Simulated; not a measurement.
# CH3BS2: rigid scan of one bond angle

Wanted for CH3BS2: a rigid scan of one bond angle.

All numbers are computed with an electronic-structure code through its Python package. Level of theory: PBE+D4/cc-pVDZ.

## (1) The structure

Bond lengths: S1–C2 1.481 Å, C2–B3 1.551 Å, B3–S4 1.882 Å, C2–H5 1.097 Å, B3–H6 1.207 Å, S4–H7 1.363 Å. Angles: S1–C2–B3 120.5°, S1–C2–H5 120.1°, B3–C2–H5 119.3°, C2–B3–S4 122.3°, C2–B3–H6 120.9°, S4–B3–H6 116.5°, B3–S4–H7 94.5°.

No structure file is read: the coordinates are typed or built in the script.

## (2) Script

bend.py reads:

```python
"""Bending curve of CH3BS2."""

import warnings

import dft as az
from ase import Atoms


def main() -> None:
    warnings.simplefilter("ignore", az.DeckWarning)

    atoms = Atoms(["S", "C", "B", "S", "H", "H", "H"], positions=[
        (-0.3458, -2.3514, 0.3802),
        (-0.4835, -1.0065, -0.2252),
        (0.0238, 0.2517, 0.5268),
        (0.0148, 1.9632, -0.2563),
        (-0.9161, -0.8957, -1.2273),
        (0.5397, 0.1591, 1.6135),
        (1.2282, 1.8116, -0.8574),
    ])

    # start the scan from a relaxed geometry
    first = (
        az.Crystal.molecule_from_ase(atoms).calculation()
        .basis(gaussian="cc-pVDZ")
        .functional("pbe", dispersion="d4")
        .relax(force_tolerance=0.02, max_steps=80)
    )
    atoms.positions = first.run(threads=1, backend="cpu").report["positions_ang"]

    rows = []
    for angle in [90, 100, 110, 120, 135, 150, 165, 179]:
        bent = atoms.copy()
        bent.set_angle(2, 3, 6, angle, indices=[6])
        job = az.Crystal.molecule_from_ase(bent).calculation()
        job = job.basis(gaussian="cc-pVDZ")
        job = job.functional("pbe", dispersion="d4")
        rows.append((angle, job.run(threads=1, backend="cpu").report["free_energy_ev"]))
    floor = min(e for _, e in rows)
    for angle, e in rows:
        print(f"angle B2-S3-H6 = {angle:3d} deg   {1000 * (e - floor):9.1f} meV")


if __name__ == "__main__":
    main()
```

## (3) The input behind the calls

The package turns the script's settings into the engine's input (first run):

```yaml
crystal:
  periodic: [false, false, false]
  atoms:
    - { symbol: S, position_ang: [-0.3458, -2.3514, 0.3802] }
    - { symbol: C, position_ang: [-0.4835, -1.0065, -0.2252] }
    - { symbol: B, position_ang: [0.0238, 0.2517, 0.5268] }
    - { symbol: S, position_ang: [0.0148, 1.9632, -0.2563] }
    - { symbol: H, position_ang: [-0.9161, -0.8957, -1.2273] }
    - { symbol: H, position_ang: [0.5397, 0.1591, 1.6135] }
    - { symbol: H, position_ang: [1.2282, 1.8116, -0.8574] }
basis:
  gaussian:
    orbitals: cc-pVDZ
hamiltonian:
  xc: pbe
  dispersion: d4
relax:
  f_tol: 0.02
  max_steps: 80
```

## (4) The run

On the command line:

```console
$ python bend.py
```

Output:

```text
angle B2-S3-H6 =  90 deg        26.9 meV
angle B2-S3-H6 = 100 deg         0.0 meV
angle B2-S3-H6 = 110 deg        99.4 meV
angle B2-S3-H6 = 120 deg       312.3 meV
angle B2-S3-H6 = 135 deg       801.2 meV
angle B2-S3-H6 = 150 deg      1398.3 meV
angle B2-S3-H6 = 165 deg      1919.4 meV
angle B2-S3-H6 = 179 deg      2122.1 meV
```

Wall time 66 s (1 thread of Arm Neoverse V2, shared host); peak memory 0.2 GiB.

## (5) The relaxation of run 0, step by step

Relaxation path:

| step | energy from step 1 (eV) | largest force component (eV/Å) |
| --- | --- | --- |
| 1 | 0.0000 | 9.0990 |
| 2 | -0.5660 | 3.6693 |
| 3 | -0.6555 | 1.5522 |
| 4 | -0.7697 | 1.0129 |
| 5 | -0.8846 | 0.6817 |
| 6 | -1.0676 | 1.2728 |
| 7 | -1.3111 | 1.0715 |
| 8 | -1.5037 | 0.7440 |
| 9 | -1.6149 | 0.4977 |
| 10 | -1.6321 | 0.8004 |
| 11 | -1.6266 | 0.5127 |
| 12 | -1.6532 | 0.1411 |
| 13 | -1.6548 | 0.1716 |
| 14 | -1.6556 | 0.0645 |
| 15 | -1.6561 | 0.0313 |
| 16 | -1.6570 | 0.0539 |
| 17 | -1.6569 | 0.2608 |
| 18 | -1.6590 | 0.0409 |
| 19 | -1.6611 | 0.1662 |
| 20 | -1.6593 | 0.2508 |
| 21 | -1.6630 | 0.0860 |
| 22 | -1.6647 | 0.0446 |
| 23 | -1.6652 | 0.0141 |
| 24 | -1.6653 | 0.0526 |
| 25 | -1.6655 | 0.0206 |
| 26 | -1.6655 | 0.0167 |

Step 1 is the start. Steps 11, 17, 20 were tried and not accepted.

Before: Bond lengths: S1–C2 1.481 Å, C2–B3 1.551 Å, B3–S4 1.882 Å, C2–H5 1.097 Å, B3–H6 1.207 Å, S4–H7 1.363 Å. Angles: S1–C2–B3 120.5°, S1–C2–H5 120.1°, B3–C2–H5 119.3°, C2–B3–S4 122.3°, C2–B3–H6 120.9°, S4–B3–H6 116.5°, B3–S4–H7 94.5°.

After: Bond lengths: S1–C2 1.649 Å, C2–B3 1.553 Å, B3–S4 1.805 Å, C2–H5 1.110 Å, B3–H6 1.212 Å, S4–H7 1.368 Å. Angles: S1–C2–B3 110.9°, S1–C2–H5 121.4°, B3–C2–H5 127.7°, C2–B3–S4 119.2°, C2–B3–H6 120.5°, S4–B3–H6 120.3°, B3–S4–H7 97.1°.

Run 0 is this relaxation; the runs after it count from 1.

## (6) The engine's runs

One row for each of the 8 runs:

| run | energy from run 2 (eV) | SCF cycles | CPU time (s) |
| --- | --- | --- | --- |
| 1 | 0.0269 | 18 | 1.4 |
| 2 | 0.0000 | 18 | 1.5 |
| 3 | 0.0994 | 18 | 1.5 |
| 4 | 0.3123 | 18 | 1.4 |
| 5 | 0.8012 | 18 | 1.4 |
| 6 | 1.3983 | 18 | 1.4 |
| 7 | 1.9194 | 18 | 1.4 |
| 8 | 2.1221 | 18 | 1.4 |

## (7) Outcome

```
                   quantity                    value
              runs compared                        8
angle B2-S3-H6 (as printed)  179 deg      2122.1 meV
```

What this shows: All 8 runs converged. Run 0: After 22 moves the largest shift is 1.122 Å, of atom 4 (S). So large a move can change the bonding: the results belong to the relaxed structure. The scan is rigid, and the energies are electronic, in a modest basis. The zero is the lowest point of the grid, which needn't be the minimum.
